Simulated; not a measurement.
# LaP: the structure under pressure, part 2 of 4

The task, for LaP: follow the structure under pressure.

DFT PBEsol, scalar-relativistic, plane waves, PAW.

## Step 3: Relaxing cell and atoms: 25 GPa

input.yaml

```yaml
crystal:
  lattice:
    - [3.5538270156, 0.0, 0.0]
    - [0.0, 3.5538270156, 0.0]
    - [0.0, 0.0, 3.0562912334]
  atoms:
    - { symbol: La, position: [0.0, 0.0, 0.0] }
    - { symbol: P, position: [0.5, 0.5, 0.5] }
scf:
  occupations: { method: gaussian, width: 0.05 }
output:
  forces: true
  stress: true
  eigenvalues: true
kpoints:
  mp_grid: { grid: [12, 12, 14] }
hamiltonian:
  xc: pbesol
relax:
  f_tol: 0.005
  max_steps: 60
  cell: { stress_tol: 0.03, p_target: 25.0 }
```

Launch:

```bash
> dft run input.yaml --threads 4 --pin off --max-ram 8192MiB --backend cpu --events-out ev --progress --plain --runs-dir out
```

The log of the run:

```text
Warning: RAYON_NUM_THREADS=4 ignored (pool sized by the plan → 4); use --threads N
Engine: dft, x86_64-unknown-linux-gnu
Pseudopotentials: kind: paw
Pseudopotential: La, paw, valence charge 11, recommended cutoff 420 eV (normal), La.paw
Pseudopotential: P, paw, valence charge 5, recommended cutoff 420 eV (normal), P.paw
Functional definition: PBEsol
  exchange = pbesol_x
  correlation = pbesol_c
Crystal: 2 atoms, lattice volume = 38.600 Å³
Basis set: ecut = 420 eV, 743 PW (Γ), exchange–correlation on 48×48×48 points (8 copies of the dense FFT grid, shifted against one another)
Bands: 12, of which v1, the nominal top of the filled ones, is band 8 counted from 1 (7 counted from 0)
Symmetry: 16 space group operations
Space group: P4/mmm (ITA 123), of the structure as read, at distance tolerance 3.4e-5 Å
k-points: 224 of 2016
Non-local potential: La, projectors of the file, l = 0: 3, l = 1: 2, l = 2: 2, l = 3: 3
Non-local potential: P, projectors of the file, l = 0: 2, l = 1: 2, l = 2: 2
PAW form: soft (Blöchl's): semilocal exchange-correlation on the pseudo side does not see the compensation charge
PAW frozen core: La, regenerated for the run's functional, and the local potential with it (the file was generated under x = pbe(κ = 0.804, μ = 0.2195149727645171), c = pbe(β = 0.06672455060314922))
PAW frozen core: P, regenerated for the run's functional, and the local potential with it (the file was generated under x = pbe(κ = 0.804, μ = 0.2195149727645171), c = pbe(β = 0.06672455060314922))
PAW one-centre angular grid: La, 590 points (default); XC on 64 Gauss nodes
PAW one-centre angular grid: P, 110 points (default); XC on 64 Gauss nodes
Initial density: superposition of atomic densities (neutral atoms: chi_scale 0, normalization atom), corrected by the library's trained network
Initial wavefunctions: pseudopotential atomic-orbital guess
Functional: x = pbesol(κ = 0.804, μ = 0.12345679012345678), c = pbesol(β = 0.046)
SCF iter   1: F=—  HF=-6903.417166 eV  |F-HF|=—  |Δ(HF+E_count)|=         —  Δρ=5.63e-3  dr2=1.05e-2  ethr=1.77e-3  ⟨swp⟩=4.8  Hψ=14744  notcnv=0
preconditioner: auto → none  [metal: Δε(μ)=0.005 eV  Ē_g=11.325 eV  σ=0.050 eV  W_gap=0.05  n_scr=6 (ndim 8)  ℏωp=22.4 eV  f_vac=0.000  D(μ)=0.67/eV (n_scr^D=4)  sad-step TF]
SCF iter   2: F=—  HF=-6903.415170 eV  |F-HF|=—  |Δ(HF+E_count)|=   2.00e-3  Δρ=2.98e-3  dr2=2.61e-3  ethr=6.58e-5  ⟨swp⟩=2.2  Hψ=7047  notcnv=0  defer=4
SCF iter   3: F=—  HF=-6903.415117 eV  |F-HF|=—  |Δ(HF+E_count)|=   5.24e-5  Δρ=1.10e-3  dr2=9.56e-4  ethr=1.63e-5  ⟨swp⟩=2.5  Hψ=4151  notcnv=0  defer=4
SCF iter   4: F=—  HF=-6903.414884 eV  |F-HF|=—  |Δ(HF+E_count)|=   2.33e-4  Δρ=1.55e-4  dr2=7.48e-6  ethr=5.97e-6  ⟨swp⟩=2.0  Hψ=4467  notcnv=0  defer=4
SCF iter   5: F=—  HF=-6903.414899 eV  |F-HF|=—  |Δ(HF+E_count)|=   1.54e-5  Δρ=2.64e-5  dr2=1.57e-7  ethr=4.67e-8  ⟨swp⟩=2.1  Hψ=3764  notcnv=0  defer=4
SCF iter   6: F=-6903.414899 eV  HF=-6903.414899 eV  |F-HF|=2.11e-9  |Δ(HF+E_count)|=   2.28e-8  Δρ=6.73e-6  dr2=8.01e-9  ethr=6.25e-10  ⟨swp⟩=6.1  Hψ=12923  notcnv=0
SCF 1 converged in 6 iterations: F = -6903.414899 eV  dr2 = 8.01e-9
relax step   1: F+E_penalty+E_count = -6903.41489928 eV  Δ(F+E_penalty+E_count) = +0.000e0 eV  max|allowed force component| = 1.381e-29 eV/Å  Δτ_max = 0.0000 Å  P = +18.021 GPa  Ω = 38.600 Å³  (6 SCF iters, dr2 threshold 1.00e-7 eV, accepted)
Crystal: 2 atoms, lattice volume = 33.324 Å³
Basis set: ecut = 420 eV, 665 PW (Γ), exchange–correlation on 48×48×48 points (8 copies of the dense FFT grid, shifted against one another)
Initial density: handed on by an earlier stage of this run
Initial wavefunctions: those handed on with the density
iter 1 solved again at ethr=6.31e-5 eV; its pass at ethr=3.10e-3 eV (dr2=1.01e-2 eV) is discarded
SCF iter   1: F=—  HF=-6902.412892 eV  |F-HF|=—  |Δ(HF+E_count)|=         —  Δρ=5.51e-3  dr2=1.02e-2  ethr=6.31e-5  ⟨swp⟩=1.7  Hψ=25676  notcnv=0
preconditioner: auto → none  [metal: Δε(μ)=0.004 eV  Ē_g=11.743 eV  σ=0.050 eV  W_gap=0.04  n_scr=6 (ndim 8)  ℏωp=24.1 eV  f_vac=0.000  D(μ)=1.06/eV (n_scr^D=6)]
SCF iter   2: F=—  HF=-6902.407540 eV  |F-HF|=—  |Δ(HF+E_count)|=   5.35e-3  Δρ=1.90e-3  dr2=6.58e-4  ethr=6.31e-5  ⟨swp⟩=2.9  Hψ=5125  notcnv=0
SCF iter   3: F=—  HF=-6902.406796 eV  |F-HF|=—  |Δ(HF+E_count)|=   7.43e-4  Δρ=6.13e-4  dr2=1.69e-4  ethr=4.11e-6  ⟨swp⟩=2.1  Hψ=4662  notcnv=0
SCF iter   4: F=—  HF=-6902.406734 eV  |F-HF|=—  |Δ(HF+E_count)|=   6.24e-5  Δρ=3.86e-4  dr2=9.26e-5  ethr=1.06e-6  ⟨swp⟩=2.1  Hψ=4993  notcnv=0
SCF iter   5: F=—  HF=-6902.406707 eV  |F-HF|=—  |Δ(HF+E_count)|=   2.69e-5  Δρ=6.49e-5  dr2=1.83e-6  ethr=5.79e-7  ⟨swp⟩=2.1  Hψ=3502  notcnv=0
SCF iter   6: F=-6902.406707 eV  HF=-6902.406707 eV  |F-HF|=2.60e-9  |Δ(HF+E_count)|=   3.58e-7  Δρ=7.03e-6  dr2=6.82e-9  ethr=1.25e-9  ⟨swp⟩=3.9  Hψ=13360  notcnv=0
SCF 2 converged in 6 iterations: F = -6902.406707 eV  dr2 = 6.82e-9
relax step   2: F+E_penalty+E_count = -6902.40670665 eV  Δ(F+E_penalty+E_count) = +1.008e0 eV  max|allowed force component| = 1.223e-29 eV/Å  Δτ_max = 0.0000 Å  P = +45.946 GPa  Ω = 33.324 Å³  energy of the carried Pulay correction = +5.780e-4 eV  (6 SCF iters, dr2 threshold 2.00e-7 eV, rejected (line search))
Crystal: 2 atoms, lattice volume = 37.106 Å³
Basis set: ecut = 420 eV, 719 PW (Γ), exchange–correlation on 48×48×48 points (8 copies of the dense FFT grid, shifted against one another)
iter 1 solved again at ethr=3.08e-5 eV; its pass at ethr=3.10e-3 eV (dr2=4.93e-3 eV) is discarded
SCF iter   1: F=—  HF=-6903.222129 eV  |F-HF|=—  |Δ(HF+E_count)|=         —  Δρ=3.79e-3  dr2=5.08e-3  ethr=3.08e-5  ⟨swp⟩=1.8  Hψ=25640  notcnv=0
preconditioner: auto → none  [metal: Δε(μ)=0.029 eV  Ē_g=11.438 eV  σ=0.050 eV  W_gap=0.30  n_scr=6 (ndim 8)  ℏωp=22.8 eV  f_vac=0.000  D(μ)=0.54/eV (n_scr^D=0)]
SCF iter   2: F=—  HF=-6903.219497 eV  |F-HF|=—  |Δ(HF+E_count)|=   2.63e-3  Δρ=1.39e-3  dr2=5.15e-4  ethr=3.08e-5  ⟨swp⟩=2.7  Hψ=5238  notcnv=0
SCF iter   3: F=—  HF=-6903.219134 eV  |F-HF|=—  |Δ(HF+E_count)|=   3.62e-4  Δρ=9.04e-4  dr2=5.76e-4  ethr=3.22e-6  ⟨swp⟩=2.6  Hψ=5150  notcnv=0
SCF iter   4: F=—  HF=-6903.218963 eV  |F-HF|=—  |Δ(HF+E_count)|=   1.71e-4  Δρ=1.85e-4  dr2=9.20e-6  ethr=3.22e-6  ⟨swp⟩=2.1  Hψ=3869  notcnv=0
SCF iter   5: F=—  HF=-6903.218968 eV  |F-HF|=—  |Δ(HF+E_count)|=   4.96e-6  Δρ=2.95e-5  dr2=1.71e-7  ethr=5.75e-8  ⟨swp⟩=2.4  Hψ=4258  notcnv=0
SCF iter   6: F=—  HF=-6903.218968 eV  |F-HF|=—  |Δ(HF+E_count)|=   5.68e-8  Δρ=4.19e-6  dr2=3.39e-9  ethr=1.07e-9  ⟨swp⟩=2.6  Hψ=4428  notcnv=0
SCF iter   7: F=—  HF=-6903.218968 eV  |F-HF|=—  |Δ(HF+E_count)|=   1.21e-9  Δρ=2.90e-7  dr2=3.69e-11  ethr=2.12e-11  ⟨swp⟩=2.4  Hψ=3930  notcnv=0
SCF iter   8: F=-6903.218968 eV  HF=-6903.218968 eV  |F-HF|=9.09e-13  |Δ(HF+E_count)|=  1.82e-12  Δρ=2.87e-8  dr2=1.73e-13  ethr=1.00e-12  ⟨swp⟩=6.0  Hψ=11389  notcnv=0
the search or the solves at the SCF's close seem to have found levels that the self-consistency loop had missed (the run counts 1). By its estimate they hold under 1e-12 electrons; where the run keeps them, the occupations were computed again with them
SCF 3 converged in 8 iterations: F = -6903.218968 eV  dr2 = 1.73e-13
relax step   3: F+E_penalty+E_count = -6903.21896825 eV  Δ(F+E_penalty+E_count) = +1.959e-1 eV  max|allowed force component| = 0.000e0 eV/Å  Δτ_max = 0.0000 Å  P = +24.197 GPa  Ω = 37.106 Å³  energy of the carried Pulay correction = +1.532e-4 eV  (8 SCF iters, accepted)
Crystal: 2 atoms, lattice volume = 36.928 Å³
Basis set: ecut = 420 eV, 703 PW (Γ), exchange–correlation on 48×48×48 points (8 copies of the dense FFT grid, shifted against one another)
iter 1 solved again at ethr=1.44e-6 eV; its pass at ethr=3.10e-3 eV (dr2=2.30e-4 eV) is discarded
SCF iter   1: F=—  HF=-6903.191685 eV  |F-HF|=—  |Δ(HF+E_count)|=         —  Δρ=5.70e-4  dr2=2.39e-4  ethr=1.44e-6  ⟨swp⟩=2.5  Hψ=24295  notcnv=0
preconditioner: auto → none  [insulator: Δε(μ)=0.055 eV  Ē_g=11.473 eV  σ=0.050 eV  W_gap=0.54  n_scr=6 (ndim 8)  ℏωp=22.9 eV  f_vac=0.000  D(μ)=0.53/eV (n_scr^D=0)  ε∞_Penn≈5.0]
SCF iter   2: F=—  HF=-6903.191638 eV  |F-HF|=—  |Δ(HF+E_count)|=   4.73e-5  Δρ=3.10e-4  dr2=7.34e-5  ethr=1.44e-6  ⟨swp⟩=2.2  Hψ=3940  notcnv=0
SCF iter   3: F=—  HF=-6903.191629 eV  |F-HF|=—  |Δ(HF+E_count)|=   8.78e-6  Δρ=1.02e-4  dr2=3.06e-6  ethr=4.59e-7  ⟨swp⟩=2.0  Hψ=3588  notcnv=0
SCF iter   4: F=-6903.191628 eV  HF=-6903.191628 eV  |F-HF|=3.91e-8  |Δ(HF+E_count)|=   7.39e-7  Δρ=3.22e-5  dr2=1.82e-7  ethr=1.25e-9  ⟨swp⟩=4.3  Hψ=12815  notcnv=0
the search or the solves at the SCF's close seem to have found levels that the self-consistency loop had missed (the run counts 1). By its estimate they hold under 1e-12 electrons; where the run keeps them, the occupations were computed again with them
SCF 4 converged in 4 iterations: F = -6903.191628 eV  dr2 = 1.82e-7
relax step   4: F+E_penalty+E_count = -6903.19162795 eV  Δ(F+E_penalty+E_count) = +2.734e-2 eV  max|allowed force component| = 5.916e-31 eV/Å  Δτ_max = 0.0000 Å  P = +25.063 GPa  Ω = 36.928 Å³  energy of the carried Pulay correction = +1.732e-4 eV  (4 SCF iters, dr2 threshold 2.00e-7 eV, accepted)
Crystal: 2 atoms, lattice volume = 36.939 Å³
iter 1 solved again at ethr=2.01e-7 eV; its pass at ethr=3.10e-3 eV (dr2=3.21e-5 eV) is discarded
SCF iter   1: F=—  HF=-6903.193327 eV  |F-HF|=—  |Δ(HF+E_count)|=         —  Δρ=2.06e-4  dr2=3.36e-5  ethr=2.01e-7  ⟨swp⟩=2.6  Hψ=23460  notcnv=0
preconditioner: auto → none  [metal: Δε(μ)=0.043 eV  Ē_g=11.468 eV  σ=0.050 eV  W_gap=0.41  n_scr=6 (ndim 8)  ℏωp=22.9 eV  f_vac=0.000  D(μ)=0.52/eV (n_scr^D=0)]
SCF iter   2: F=—  HF=-6903.193331 eV  |F-HF|=—  |Δ(HF+E_count)|=   3.94e-6  Δρ=1.09e-4  dr2=9.53e-6  ethr=2.01e-7  ⟨swp⟩=2.2  Hψ=3916  notcnv=0
SCF iter   3: F=—  HF=-6903.193328 eV  |F-HF|=—  |Δ(HF+E_count)|=   2.52e-6  Δρ=2.64e-5  dr2=3.00e-7  ethr=5.96e-8  ⟨swp⟩=2.0  Hψ=3605  notcnv=0
SCF iter   4: F=-6903.193328 eV  HF=-6903.193328 eV  |F-HF|=3.57e-9  |Δ(HF+E_count)|=   7.13e-8  Δρ=9.01e-6  dr2=1.63e-8  ethr=3.29e-10  ⟨swp⟩=5.9  Hψ=13198  notcnv=0
SCF 5 converged in 4 iterations: F = -6903.193328 eV  dr2 = 1.63e-8
relax step   5: F+E_penalty+E_count = -6903.19332810 eV  Δ(F+E_penalty+E_count) = -1.700e-3 eV  max|allowed force component| = 2.169e-30 eV/Å  Δτ_max = 0.0000 Å  P = +24.999 GPa  Ω = 36.939 Å³  energy of the carried Pulay correction = +1.717e-4 eV  (4 SCF iters, dr2 threshold 5.26e-8 eV, accepted)
Initial wavefunctions: pseudopotential atomic-orbital guess (no wavefunctions were taken with the density)
iter 1 solved again at ethr=3.76e-8 eV; its pass at ethr=3.10e-3 eV (dr2=6.01e-6 eV) is discarded
SCF iter   1: F=—  HF=-6903.193173 eV  |F-HF|=—  |Δ(HF+E_count)|=         —  Δρ=2.68e-5  dr2=4.04e-8  ethr=3.76e-8  ⟨swp⟩=3.0  Hψ=22691  notcnv=0
preconditioner: auto → none  [metal: Δε(μ)=0.046 eV  Ē_g=11.469 eV  σ=0.050 eV  W_gap=0.44  n_scr=6 (ndim 8)  ℏωp=22.9 eV  f_vac=0.000  D(μ)=0.52/eV (n_scr^D=0)]
SCF iter   2: F=—  HF=-6903.193184 eV  |F-HF|=—  |Δ(HF+E_count)|=   1.12e-5  Δρ=1.33e-5  dr2=9.10e-9  ethr=2.52e-10  ⟨swp⟩=2.2  Hψ=4459  notcnv=0
SCF iter   3: F=—  HF=-6903.193184 eV  |F-HF|=—  |Δ(HF+E_count)|=   2.74e-8  Δρ=3.75e-6  dr2=9.41e-9  ethr=5.69e-11  ⟨swp⟩=2.7  Hψ=4296  notcnv=0
SCF iter   4: F=—  HF=-6903.193184 eV  |F-HF|=—  |Δ(HF+E_count)|=   1.95e-9  Δρ=4.53e-7  dr2=1.61e-11  ethr=5.69e-11  ⟨swp⟩=2.1  Hψ=3633  notcnv=0
SCF iter   5: F=-6903.193184 eV  HF=-6903.193184 eV  |F-HF|=1.82e-12  |Δ(HF+E_count)|=  2.91e-11  Δρ=8.47e-8  dr2=1.03e-12  ethr=1.00e-12  ⟨swp⟩=5.9  Hψ=11180  notcnv=0
SCF 6 converged in 5 iterations: F = -6903.193184 eV  dr2 = 1.03e-12
relax step   6: F+E_penalty+E_count = -6903.19318433 eV  Δ(F+E_penalty+E_count) = +1.438e-4 eV  max|allowed force component| = 1.233e-30 eV/Å  Δτ_max = 0.0000 Å  P = +24.995 GPa  Ω = 36.939 Å³  stress off target by 1.24e-2 GPa  SCF on the basis re-selected at this cell (its energy is not comparable with the rows above)  (5 SCF iters)
basis re-selected at this cell: Δ(F+E_penalty+E_count) = +1.438e-4 eV, ΔP = -0.004 GPa vs the last step (what re-selecting the basis moved, of the pressure what is left beyond the Pulay correction that the steps carried, after the strain that the cell walked since its last selection, with what the two solves' SCF thresholds leave and, on support functions, any second-order correction that the steps lacked; it is no measure of the basis error at this ecutwfc). This SCF's stress stands 1.24e-2 GPa from its target on what of the cell is left free (relax.cell.stress_tol is 3.00e-2 GPa) and its largest allowed force component is 1.23e-30 eV/Å (relax.f_tol is 5.00e-3 eV/Å): within both
SCF converged after 5 iterations
Free energy (F): -6903.193184 eV
Harris-Foulkes:  -6903.193184 eV  (|F-HF|=1.82e-12)
Internal energy: -6903.192531 eV  (E = F + TS)
E sigma→0 (E₀):  -6903.192858 eV
Entropy (-TS):   -0.000653 eV (-0.327 meV/atom)
Fermi energy:    15.662517 eV
--- Per-component energies (eV) ---
  E_band       = 55.073281
  E_kinetic    = 275.656519
  E_local      = -214.160989  (includes V_loc(G=0)·N_el)
  E_nonlocal   = 133.541543
  E_hartree    = 74.857670
  E_xc         = -205.237808
  E_vxc        = -215.724766  (∫ρ·V_xc dr)
  E_paw        = -5884.403095  (= ΣΔE_a)
  E_vpaw       = -73.954360  (= ΣTr[D̂ρ^β])
  E_aug_tail   = 0.000003  (compensation charges beyond the density's cutoff)
  E_ewald      = -1083.661978
  E_core_change = 0.215606  (= ΣΔE_core)
  E_smearing   = -0.000653  (= −TS)
  E_closure    = -0.000000  (closes the sum)
  Σ components = -6903.193184   (vs F -6903.193184, Δ=0.00e0)
--- Forces (eV/Å), atoms counted from 1 ---
  atom   1  La    -0.00000000    -0.00000000     0.00000000
  atom   2  P      0.00000000     0.00000000     0.00000000
  max |Σ_I F_I| component: 1.68e-30 eV/Å
--- Stress (GPa, compression-positive) ---
       24.998418      -0.000000       0.000000
       -0.000000      24.998418       0.000000
        0.000000       0.000000      24.987576
  P = ⅓ Tr σ = 24.9948 GPa (249.948 kbar)
--- Band table (eV; the first three rows and the last of 224) ---
  k-point 0: bands = ["-16.7557", "-0.0082", "-0.0082", "1.4494", "4.1913", "13.4717", "14.1272", "15.2685", "15.2685", "17.2077", "18.2298", "18.2298"]
  k-point 1: bands = ["-16.7247", "0.0218", "0.0218", "1.1174", "4.3621", "13.5389", "14.3762", "15.2139", "15.2139", "16.9135", "18.2121", "18.2121"]
  k-point 2: bands = ["-16.6361", "0.1075", "0.1075", "0.3333", "4.7501", "13.7391", "14.6047", "15.0330", "15.0330", "16.6198", "18.1745", "18.1745"]
  k-point 223: bands = ["-15.7563", "-2.0450", "-0.4961", "-0.4961", "7.1149", "9.8640", "10.0979", "10.0979", "18.4112", "18.7087", "18.7087", "18.9026"]
--- Relaxed structure (5 steps of the walk, 4 accepted, 1 SCFs on fresh bases) ---
  F+E_penalty+E_count = -6903.19318433 eV   max|allowed force component| = 1.233e-30 eV/Å   (the final SCF, on the basis selected at the relaxed cell)
  cell:  # Å, volume = 36.9388 Å³
    - [3.5085798934921835, -4.1770367133818835e-34, 0.0]
    - [-4.1770367133818835e-34, 3.5085798934921835, 0.0]
    - [0.0, 0.0, 3.0006785363334636]
  atoms:
    - { symbol: La, position: [-1.227813005838058e-35, 1.6935351804662868e-36, 0.0] }
    - { symbol: P, position: [0.5, 0.5, 0.5] }
```

It took 9.4 s on 4 threads of Intel Xeon Platinum 8488C (Sapphire Rapids), shared host; peak memory 0.5 GiB.

Relaxation path:

```csv
step,energy from step 1 (eV/cell),largest force component (eV/Å),pressure (GPa),volume (Å³)
1,0.0000,0.0000,18.02,38.60
2,1.0082,0.0000,45.95,33.32
3,0.1959,0.0000,24.20,37.11
4,0.2233,0.0000,25.06,36.93
5,0.2216,0.0000,25.00,36.94
6,0.2217,0.0000,24.99,36.94
```

Step 1 is the start. Step 6 repeats the geometry before it on a plane-wave basis chosen anew for that cell, so its energy need not be comparable with the rows above. Step 2 was tried and not accepted.

«Before» is this run's own start.

|  | before | after | change |
| --- | --- | --- | --- |
| a (Å) | 3.554 | 3.509 | -1.3 % |
| b (Å) | 3.554 | 3.509 | -1.3 % |
| c (Å) | 3.056 | 3.001 | -1.8 % |
| volume (Å³/atom) | 19.30 | 18.47 | -4.3 % |
| shortest distance (Å) | 2.941 | 2.899 | -1.4 % |
| space group (0.01 Å) | P4/mmm | P4/mmm | same |

Forces and stress were held to the start's 16 operations: a distortion of lower symmetry was not tested.

(Part 2 of 4 ends here.)
